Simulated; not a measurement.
Write a Python script for the program's Python interface that makes a scan of ordered alloys across composition of BaS-BaTe mixtures. Level of theory (first run): PBEsol, PAW, cutoff 463 eV, 4×4×4 k-points, Fermi-Dirac smearing of 0.01 eV.

`bas_alloy.py`
```python
"""Ordered S-Te cells across composition, after relaxing cells and atoms."""

from collections import Counter
import warnings

import dft as az
import numpy as np

TOLERANCE = 1e-10
FUNCTIONAL = "pbesol"
KSPACING = 0.3
FILLING = "fermi_dirac"
SMEARING_WIDTH = 0.01


def rocksalt(A, B, a):
    return (
        az.Lattice.fcc(a)
        .space_group(225)
        .atom(A, (0, 0, 0))
        .atom(B, (0.5, 0.5, 0.5))
        .primitive()
    )

A_FIRST, A_LAST = 6.39, 6.82


def ground_state(name, crystal):
    calc = (
        crystal.calculation()
        .basis(34 * az.Ry)
        .scf(tolerance=TOLERANCE)
        .functional(FUNCTIONAL)
        .kpoints(spacing=KSPACING)
        .occupations(FILLING, width=SMEARING_WIDTH)
        .band_table()
    )
    calc = calc.relax(force_tolerance=0.02, max_steps=40, cell=True)
    return calc.run(threads=1)


def volume_per_atom(outcome):
    return abs(np.linalg.det(outcome.lattice.cell_ang)) / len(outcome.lattice.sites)


def counts(outcome):
    return Counter(site.symbol for site in outcome.lattice.sites)


def gap_ev(outcome):
    # nan where the run reports no band edges: a metal, overlapping bands, or a gap that is small against the smearing
    edges = outcome.report.get("band_edges_ev")
    return edges[1] - edges[0] if edges else float("nan")

warnings.simplefilter("ignore", az.DeckWarning)

# ordered cells: the first k mixed sites take the second element
phases = {}
for k in range(4 + 1):
    a = A_FIRST + (A_LAST - A_FIRST) * k / 4
    cell = rocksalt("Ba", "S", a).conventional().resolved()
    sites = [site.position for site in cell.sites if site.symbol == "S"]
    for position in sites[:k]:
        cell = cell.substitution("Te", at=position, replaces="S")
    phases[f"S{4 - k}Te{k}"] = cell.resolved()

done = {}
for name, crystal in phases.items():
    done[name] = ground_state(name, crystal)
    print(f"{name}: {done[name].report['energy_sigma0_ev']:.4f} eV, {len(done[name].lattice.sites)} atoms")

# x is the share of the second element on the mixed sites; both end members stand on this same lattice
x = {name: counts(o)["Te"] / (counts(o)["S"] + counts(o)["Te"]) for name, o in done.items()}
first, last = min(x, key=x.get), max(x, key=x.get)
energy = {name: o.report["energy_sigma0_ev"] / len(o.lattice.sites) for name, o in done.items()}
volume = {name: volume_per_atom(o) for name, o in done.items()}
rows = []
for name in sorted(done, key=x.get):
    line = lambda table: (1 - x[name]) * table[first] + x[name] * table[last]
    rows.append((name, x[name], 1000 * (energy[name] - line(energy)), volume[name], 100 * (volume[name] / line(volume) - 1), gap_ev(done[name])))
print("| cell | x(Te) | E_mix (meV/atom) | V (A^3/atom) | excess V (%) | gap (eV) |")
print("| --- | --- | --- | --- | --- | --- |")
for row in rows:
    print(f"| {row[0]} | {row[1]:.3f} | {row[2]:+.1f} | {row[3]:.3f} | {row[4]:+.2f} | {row[5]:.2f} |")
xs, gaps = np.array([row[1] for row in rows]), np.array([row[5] for row in rows])
bow = xs * (1 - xs)
if np.isfinite(gaps).all():
    print("bowing parameter of these cells", round(float(bow @ ((1 - xs) * gaps[0] + xs * gaps[-1] - gaps) / (bow @ bow)), 2), "eV")
```

`python bas_alloy.py` gives:
```text
S4Te0: -27007.1883 eV, 8 atoms
S3Te1: -33022.5061 eV, 8 atoms
S2Te2: -39038.2991 eV, 8 atoms
S1Te3: -45054.4377 eV, 8 atoms
S0Te4: -51070.8357 eV, 8 atoms
| cell | x(Te) | E_mix (meV/atom) | V (A^3/atom) | excess V (%) | gap (eV) |
| --- | --- | --- | --- | --- | --- |
| S4Te0 | 0.000 | +0.0 | 31.760 | +0.00 | 2.04 |
| S3Te1 | 0.250 | +74.3 | 34.544 | +0.75 | 1.78 |
| S2Te2 | 0.500 | +89.1 | 37.173 | +0.97 | 1.60 |
| S1Te3 | 0.750 | +60.8 | 39.616 | +0.69 | 1.55 |
| S0Te4 | 1.000 | +0.0 | 41.874 | +0.00 | 1.47 |
bowing parameter of these cells 0.54 eV
```

Reading the output:
- Total energies depend on the potentials; only differences at equal settings carry meaning.
- Semilocal gaps usually lie well under measured ones.
- Levels are Kohn-Sham eigenvalues on this mesh, without spin-orbit coupling.
- These are small ordered cells, with both end members on the same lattice, which need not be their own; they aren't random solutions. Differences under 10 to 15 meV an atom lie within the error of mesh and functional.
- The cells are prototypes set up for this calculation and needn't exist.
- Run time: 11 min on 1 thread of Arm Neoverse N1, with other jobs on the host, peak memory 0.73 GiB.
